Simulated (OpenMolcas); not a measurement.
# Rh⁴⁺ among point charges: CASSCF and CASPT2 levels and susceptibility, part 2 of 2

How does a field of 4 point charges split the states of Rh⁴⁺, and what χT follows?

OpenMolcas 26.06; ANO-RCC-VTZP, DKH2, active space 5 electrons in 5 orbitals (4d), orbitals: per spin and parity. Surroundings: 4 point charges of -1.5 e arranged as a square (D4h), 2.01 Å from the ion. Earlier steps stand in the parts before.

**7. CASPT2: IPEA 0.25, imaginary shift 0.1 (closed shells correlated: 4s 4p)**

File a.inp:

```
>>> COPY JOB001 $Project.JobIph
&CASPT2
Multistate=1 1
Frozen=8 6
IPEA=0.25
Imaginary=0.1
MaxIter=60
WThr=0.0 0.3 0.05
PrWF=0.5
NoMix
>>> COPY JOB002 $Project.JobIph
&CASPT2
Multistate=24 1 2 3 4 5 6 7 8 9 10 11 12 13 14 15 16 17 18 19 20 21 22
23 24
NoMult
Frozen=8 6
IPEA=0.25
Imaginary=0.1
MaxIter=60
WThr=0.0 0.3 0.05
PrWF=0.5
NoMix
>>> COPY JOB003 $Project.JobIph
&CASPT2
Multistate=75 1 2 3 4 5 6 7 8 9 10 11 12 13 14 15 16 17 18 19 20 21 22
23 24 25 26 27 28 29 30 31 32 33 34 35 36 37 38 39 40 41 42 43 44 45 46
47 48 49 50 51 52 53 54 55 56 57 58 59 60 61 62 63 64 65 66 67 68 69 70
71 72 73 74 75
NoMult
Frozen=8 6
IPEA=0.25
Imaginary=0.1
MaxIter=60
WThr=0.0 0.3 0.05
PrWF=0.5
NoMix
```

Output:

```text
Orbital specifications:
      -----------------------

      Symmetry species                           1   2
                                                ag  au
      Frozen orbitals                            8   6
      Inactive orbitals                          1   3
      Active orbitals                            5   0
      Secondary orbitals                        22  23
      Deleted orbitals                           0   0
      Number of basis functions                 36  32
Type of calculation                        SS-CASPT2
      Fock operator                              state-specific
      IPEA shift                                 0.25
      Real shift                                 0.00
      Imaginary shift                            0.10
      The input orbitals will be transformed to quasi-canonical
Reference energy:       -4783.3130032138
      E2 (Non-variational):      -0.3642731091
      Shift correction:          -0.0000985393
      E2 (Variational):          -0.3643716483
      Total energy:           -4783.6773748621
      Residual norm:              0.0000002377
      Reference weight:           0.94722
      Contributions to the CASPT2 correlation energy
      Active & Virtual Only:         -0.0656476365
      One Inactive Excited:          -0.1903961397
      Two Inactive Excited:          -0.1082293329
::    CASPT2 Root  1     Total energy:  -4783.67737486
Orbital specifications:
      -----------------------

      Symmetry species                           1   2
                                                ag  au
      Frozen orbitals                            8   6
      Inactive orbitals                          1   3
      Active orbitals                            5   0
      Secondary orbitals                        22  23
      Deleted orbitals                           0   0
      Number of basis functions                 36  32
Type of calculation                        SS-CASPT2
      Fock operator                              state-specific
      IPEA shift                                 0.25
      Real shift                                 0.00
      Imaginary shift                            0.10
      The input orbitals will be transformed to quasi-canonical
Reference energy:       -4783.1992367045
      E2 (Non-variational):      -0.3789984901
      Shift correction:          -0.0001086288
      E2 (Variational):          -0.3791071189
      Total energy:           -4783.5783438234
      Residual norm:              0.0000000953
      Reference weight:           0.94452
      Contributions to the CASPT2 correlation energy
      Active & Virtual Only:         -0.0763958029
      One Inactive Excited:          -0.1919036476
      Two Inactive Excited:          -0.1106990396
Reference energy:       -4783.1992367045
      E2 (Non-variational):      -0.3789984833
      Shift correction:          -0.0001086288
      E2 (Variational):          -0.3791071121
      Total energy:           -4783.5783438166
      Residual norm:              0.0000000953
      Reference weight:           0.94452
      Contributions to the CASPT2 correlation energy
      Active & Virtual Only:         -0.0763957964
      One Inactive Excited:          -0.1919036461
      Two Inactive Excited:          -0.1106990409
::    CASPT2 Root  1     Total energy:  -4783.57834382
::    CASPT2 Root  2     Total energy:  -4783.57834382
::    CASPT2 Root  3     Total energy:  -4783.57931211
::    CASPT2 Root  4     Total energy:  -4783.56657628
::    CASPT2 Root  5     Total energy:  -4783.56192017
::    CASPT2 Root  6     Total energy:  -4783.56114318
::    CASPT2 Root  7     Total energy:  -4783.56114321
::    CASPT2 Root  8     Total energy:  -4783.55493963
::    CASPT2 Root  9     Total energy:  -4783.55442229
::    CASPT2 Root 10     Total energy:  -4783.55354488
::    CASPT2 Root 11     Total energy:  -4783.55354490
::    CASPT2 Root 12     Total energy:  -4783.54310725
::    CASPT2 Root 13     Total energy:  -4783.54105334
::    CASPT2 Root 14     Total energy:  -4783.53252622
::    CASPT2 Root 15     Total energy:  -4783.52112556
::    CASPT2 Root 16     Total energy:  -4783.51389796
::    CASPT2 Root 17     Total energy:  -4783.51389796
::    CASPT2 Root 18     Total energy:  -4783.47608563
::    CASPT2 Root 19     Total energy:  -4783.46141423
::    CASPT2 Root 20     Total energy:  -4783.46141422
::    CASPT2 Root 21     Total energy:  -4783.44895069
::    CASPT2 Root 22     Total energy:  -4783.44287116
::    CASPT2 Root 23     Total energy:  -4783.44287114
::    CASPT2 Root 24     Total energy:  -4783.42869345
Orbital specifications:
      -----------------------

      Symmetry species                           1   2
                                                ag  au
      Frozen orbitals                            8   6
      Inactive orbitals                          1   3
      Active orbitals                            5   0
      Secondary orbitals                        22  23
      Deleted orbitals                           0   0
      Number of basis functions                 36  32
Type of calculation                        SS-CASPT2
      Fock operator                              state-specific
      IPEA shift                                 0.25
      Real shift                                 0.00
      Imaginary shift                            0.10
      The input orbitals will be transformed to quasi-canonical
Reference energy:       -4783.1342533154
      E2 (Non-variational):      -0.3810305830
      Shift correction:          -0.0001070720
      E2 (Variational):          -0.3811376550
      Total energy:           -4783.5153909704
      Residual norm:              0.0000000405
      Reference weight:           0.94435
      Contributions to the CASPT2 correlation energy
      Active & Virtual Only:         -0.0738221478
      One Inactive Excited:          -0.2013008930
      Two Inactive Excited:          -0.1059075422
Reference energy:       -4783.1334302799
      E2 (Non-variational):      -0.3826296902
      Shift correction:          -0.0001098619
      E2 (Variational):          -0.3827395520
      Total energy:           -4783.5161698319
      Residual norm:              0.0000000517
      Reference weight:           0.94381
      Contributions to the CASPT2 correlation energy
      Active & Virtual Only:         -0.0742734431
      One Inactive Excited:          -0.2025867215
      Two Inactive Excited:          -0.1057695255
::    CASPT2 Root  1     Total energy:  -4783.51539097
::    CASPT2 Root  2     Total energy:  -4783.51616983
::    CASPT2 Root  3     Total energy:  -4783.51616984
::    CASPT2 Root  4     Total energy:  -4783.51666820
::    CASPT2 Root  5     Total energy:  -4783.51315013
::    CASPT2 Root  6     Total energy:  -4783.51015181
::    CASPT2 Root  7     Total energy:  -4783.51015182
::    CASPT2 Root  8     Total energy:  -4783.50840823
::    CASPT2 Root  9     Total energy:  -4783.50830492
::    CASPT2 Root 10     Total energy:  -4783.50478842
::    CASPT2 Root 11     Total energy:  -4783.50407814
::    CASPT2 Root 12     Total energy:  -4783.50407814
::    CASPT2 Root 13     Total energy:  -4783.50250430
::    CASPT2 Root 14     Total energy:  -4783.50447617
::    CASPT2 Root 15     Total energy:  -4783.50447617
::    CASPT2 Root 16     Total energy:  -4783.49787584
::    CASPT2 Root 17     Total energy:  -4783.49815127
::    CASPT2 Root 18     Total energy:  -4783.49847288
::    CASPT2 Root 19     Total energy:  -4783.49705511
::    CASPT2 Root 20     Total energy:  -4783.49705511
::    CASPT2 Root 21     Total energy:  -4783.49461998
::    CASPT2 Root 22     Total energy:  -4783.48907115
::    CASPT2 Root 23     Total energy:  -4783.48907115
::    CASPT2 Root 24     Total energy:  -4783.48568456
::    CASPT2 Root 25     Total energy:  -4783.48629307
::    CASPT2 Root 26     Total energy:  -4783.48512849
::    CASPT2 Root 27     Total energy:  -4783.48515023
::    CASPT2 Root 28     Total energy:  -4783.48090595
::    CASPT2 Root 29     Total energy:  -4783.48090594
::    CASPT2 Root 30     Total energy:  -4783.47931998
```

This run: 9 s of run time, 1 thread, shared host.

SS-CASPT2: lowest energy less the reference's lowest, -0.3644 hartree; reference weights 0.935 to 0.947.

States without spin-orbit coupling:

| state | degeneracy | E (cm-1) | free-ion L (%) |
| --- | --- | --- | --- |
| 6A1 | 1 | 0 | S (100) |
| 4B1 | 1 | 21522 | G (64) |
| 4E | 2 | 21735 | G (65) |
| 4B2 | 1 | 24317 | G (82) |
| 4A2 | 1 | 25339 | G (77) |
| 4E | 2 | 25510 | G (59) |
| 4A1 | 1 | 26871 | G (100) |
| 4A1 | 1 | 26985 | G (100) |
| 4E | 2 | 27178 | G (58) |
| 4B1 | 1 | 29468 | D (66) |
| 4B2 | 1 | 29919 | D (79) |
| 4A1 | 1 | 31791 | D (100) |
| 4A2 | 1 | 34293 | P (77) |
| 2A1 | 1 | 35271 | I (72) |
| 2E | 2 | 35380 | I (71) |
| 2B2 | 1 | 35551 | I (71) |
| 4E | 2 | 35879 | P (52) |
| 2A2 | 1 | 36043 | I (71) |
| 2E | 2 | 36701 | I (83) |
| 2B1 | 1 | 37084 | I (84) |
| 2A1 | 1 | 37107 | I (79) |
| 2B2 | 1 | 37878 | I (67) |
| 2E | 2 | 37947 | F (58) |
| 2E | 2 | 38034 | I (82) |

With spin-orbit coupling:

```tsv
E (cm-1)	Degeneracy	Label	2S+1	g
0	2	E1/2	6	2.00 5.99 5.99
6	2	E3/2	6	0.20 0.20 5.98
16	2	E3/2	6	0.20 0.20 9.98
20520	2	E1/2	4	1.25 1.25 3.35
20540	2	E3/2	4	1.16 5.49 5.49
21170	2	E1/2	4	1.13 1.13 6.71
21720	2	E3/2	4	1.43 2.49 2.49
22120	2	E1/2	4	0.19 0.19 4.95
22320	2	E3/2	4	0.27 0.27 1.44
24120	2	E3/2	4	2.92 4.60 4.60
24420	2	E1/2	4	0.74 0.74 7.21
24750	2	E1/2	4	0.77 0.77 8.58
24990	2	E3/2	4	0.16 0.16 4.31
25280	2	E1/2	4	0.81 0.81 2.33
25570	2	E1/2	4	0.10 3.25 3.25
25870	2	E3/2	4	0.16 0.16 2.09
26390	2	E3/2	4	0.75 0.75 6.08
26560	2	E1/2	4	1.06 1.99 1.99
26730	2	E1/2	4	2.44 4.07 4.07
26780	2	E3/2	4	0.17 0.17 5.34
26930	2	E3/2	4	0.32 0.32 5.46
26970	2	E1/2	4	1.87 6.63 6.63
27070	2	E1/2	4	2.84 3.47 3.47
27120	2	E3/2	4	1.38 1.38 4.82
```

Powder χT (cm³ K/mol): 3.31 at 2 K, 3.94 at 5 K, 4.20 at 10 K, 4.31 at 20 K, 4.35 at 50 K, 4.36 at 100 K, 4.36 at 150 K, 4.36 at 200 K, 4.36 at 250 K, 4.36 at 300 K.

**8. The methods side by side**

A. CASSCF
B. SS-CASPT2, IPEA 0.25, imaginary shift 0.1 (closed shells correlated: 4s 4p)

| method | ground state | first gap with spin-orbit (cm-1) | χT at 300 K |
| --- | --- | --- | --- |
| A | 6A1 | 6.6 | 4.37 |
| B | 6A1 | 5.6 | 4.36 |

**9. Summary of results**

The summary covers parts 1 to 2.

| quantity | value |
| --- | --- |
| method | SS-CASPT2, IPEA 0.25, imaginary shift 0.1 (closed shells correlated: 4s 4p) |
| spin-free ground state | 6A1, 1-fold in its orbital part |
| lowest level | 2-fold E1/2, g = 2.00, 5.99, 5.99 |
| next level | 5.6 cm⁻¹ |
| χT at 300 K | 4.36 cm³ K/mol |
| effective moment at 300 K | 5.91 μB |

Cost by method:

| method | time of its own steps | time with the reference |
| --- | --- | --- |
| A. CASSCF | 17 s | 17 s |
| B. SS-CASPT2, IPEA 0.25, imaginary shift 0.1, +4s 4p | 9 s | 26 s |

Times are of one thread on a shared host.

In words: The spin-free ground state (6A1) comes to 100 % from free-ion S terms and keeps the highest spin of the shell. χT at 300 K is 4.36, against 4.39 cm³ K/mol for the spin alone, as a half-filled shell (L = 0) has no orbital moment. An active space of the d shell alone favours high spin; real ions in strong fields can be low spin. The field of point charges can differ much from that of real complexes. With metal d orbitals alone active, the gaps between spin states are rough; where two lie within a few thousand cm-1, their order is open. Point charges carry no covalency, so the field is a model and not that of real ligands.

Time and hardware: of two timed runs behind this, the shorter needed 9 s of wall time and the longer 17 s, on one thread (processor not recorded). Launch command: `OMP_NUM_THREADS=1 MOLCAS_MEM=1689 MOLCAS_PROJECT=a pymolcas a.inp > a.log`.
